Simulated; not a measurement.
**C2H3Se: rigid scan of one bond length from a Python script**

A script is to give a rigid scan of one bond length; the system is C2H3Se. SMILES: C=C[Se].

Computed with the Python package of the program. Level of theory: r2SCAN0/def2-SVP.

### Step 1. Starting point

Bond lengths: C1–C2 1.286 Å, C2–Se3 2.057 Å, C1–H4 1.047 Å, C1–H5 1.145 Å, C2–H6 1.097 Å. Angles: C1–C2–Se3 111.2°, C1–C2–H6 122.5°, Se3–C2–H6 126.4°, C2–C1–H4 123.2°, C2–C1–H5 119.1°, H4–C1–H5 117.6°.

c2h3se.xyz, read by the script:

```xyz
6

C    -0.41580    0.09750   -0.54420
C     0.28610    0.14110    0.53200
Se    1.32830   -1.60990    0.81030
H    -0.40550   -0.71610   -1.20270
H    -1.06380    0.99930   -0.82410
H     0.31270    1.02410    1.18240
```

### Step 2. Script

scan_c2h3se.py

```python
"""Potential curve of C2H3Se along one bond."""

import dft as az
import matplotlib.pyplot as plt
import numpy as np

SETTINGS = {
    "basis_set": "def2-SVP",
    "functional": "r2scan0",
}

c2h3se = az.Crystal.molecule_from_extxyz("c2h3se.xyz")

symbols = [site.symbol for site in c2h3se.cartesian_sites]
start = np.array([site.position_ang for site in c2h3se.cartesian_sites])
axis = (start[2] - start[1]) / np.linalg.norm(start[2] - start[1])
moving = [2]
lengths, energies = [1.75, 1.89, 2.06, 2.26, 2.57, 3.08, 3.7, 4.52], []
for length in lengths:
    xyz = start.copy()
    xyz[moving] += (length - np.linalg.norm(start[2] - start[1])) * axis
    point = az.Crystal.molecule()
    for symbol, place in zip(symbols, xyz):
        point = point.atom(symbol, place.tolist())
    calculation = point.calculation()
    calculation = calculation.basis(gaussian=SETTINGS["basis_set"])
    calculation = calculation.functional(SETTINGS["functional"]).spin("collinear", total=1)
    rep = calculation.run(threads=1, pin="off").report
    energies.append(rep["free_energy_ev"])
    print(f"r = {length:6.3f} A  E = {energies[-1]:.5f} eV  <S^2> = {abs(rep['mean_field']['state']['spin_squared']):.3f}")

print("energy above the lowest point (eV):", [round(e - min(energies), 3) for e in energies])
plt.figure(figsize=(4.5, 3))
plt.plot(lengths, np.array(energies) - min(energies), "o-")
plt.xlabel("bond length (A)")
plt.ylabel("E - E(min) (eV)")
plt.tight_layout()
plt.savefig("scan.png", dpi=100)
```

### Step 3. What the engine is handed

The engine receives this input (first run):

```yaml
crystal:
  periodic: [false, false, false]
  atoms:
    - { symbol: C, position_ang: [-0.4158, 0.0975, -0.5442] }
    - { symbol: C, position_ang: [0.2861, 0.1411, 0.532] }
    - { symbol: Se, position_ang: [1.17292471595135, -1.3488540180683304, 0.7688099390225108] }
    - { symbol: H, position_ang: [-0.4055, -0.7161, -1.2027] }
    - { symbol: H, position_ang: [-1.0638, 0.9993, -0.8241] }
    - { symbol: H, position_ang: [0.3127, 1.0241, 1.1824] }
basis:
  gaussian:
    orbitals: def2-SVP
hamiltonian:
  xc: r2scan0
magnetization:
  spin_polarized: true
  initial_magnetization: 1.0
```

### Step 4. Running it

Started as:

```bash
$ python scan_c2h3se.py
```

What it wrote:

```text
r =  1.750 A  E = -67458.89242 eV  <S^2> = 0.786
r =  1.890 A  E = -67459.11817 eV  <S^2> = 0.778
r =  2.060 A  E = -67458.88192 eV  <S^2> = 0.768
r =  2.260 A  E = -67458.30505 eV  <S^2> = 0.764
r =  2.570 A  E = -67457.29889 eV  <S^2> = 0.862
r =  3.080 A  E = -67456.39242 eV  <S^2> = 1.508
r =  3.700 A  E = -67456.08408 eV  <S^2> = 1.727
r =  4.520 A  E = -67455.98931 eV  <S^2> = 1.775
energy above the lowest point (eV): [0.226, 0.0, 0.236, 0.813, 1.819, 2.726, 3.034, 3.129]
```

Run time: 4.5 min. Hardware: 1 thread of Arm Neoverse V1, shared host; peak memory 0.35 GiB.

### Step 5. What changed from run to run

The engine's inputs for some of the other runs:

Run 3, against run 1:

```diff
@@ -6 +6 @@
-    - { symbol: Se, position_ang: [1.17292471595135, -1.3488540180683304, 0.7688099390225108] }
+    - { symbol: Se, position_ang: [1.330019379919875, -1.6127887298404346, 0.8107591282207841] }
```

Run 5, against run 1:

```diff
@@ -6 +6 @@
-    - { symbol: Se, position_ang: [1.17292471595135, -1.3488540180683304, 0.7688099390225108] }
+    - { symbol: Se, position_ang: [1.5884654399971254, -2.0470039008203478, 0.8797723104502015] }
```

Run 7, against run 1:

```diff
@@ -6 +6 @@
-    - { symbol: Se, position_ang: [1.17292471595135, -1.3488540180683304, 0.7688099390225108] }
+    - { symbol: Se, position_ang: [2.161100828011426, -3.00908849534447, 1.0326838710761657] }
```

Lines on the test bed's own set-up are left out of the output.

### Step 6. What each run gave

The 8 runs, in the order started:

```tsv
run	distance (Å)	energy from run 2 (eV)	<S²>	SCF cycles	CPU time (s)
1	1.75	0.2257	0.79	34	13
2	1.89	0.0000	0.78	36	13
3	2.06	0.2362	0.77	46	16
4	2.26	0.8131	0.76	40	15
5	2.57	1.8193	0.86	67	22
6	3.08	2.7257	1.51	134	48
7	3.70	3.0341	1.73	140	49
8	4.52	3.1289	1.78	158	90
```

### Step 7. Results

| quantity | value |
| --- | --- |
| runs compared | 8 |
| range of energy | 3.129 eV |
| lowest point, distance (Å) | 1.89 |

What this shows: The lowest point, at 1.89, lies inside the range. The ends stand 0.226 and 3.13 eV above it. The dearest, run 8 (distance 4.52), took some 6.9 times as long as run 1 (distance 1.75). Caveats:
- The rest of the molecule is held rigid at a force-field or estimated start geometry, and the basis set is modest; single-reference methods fail as a bond breaks.
- The species is open-shell (spin multiplicity 2).
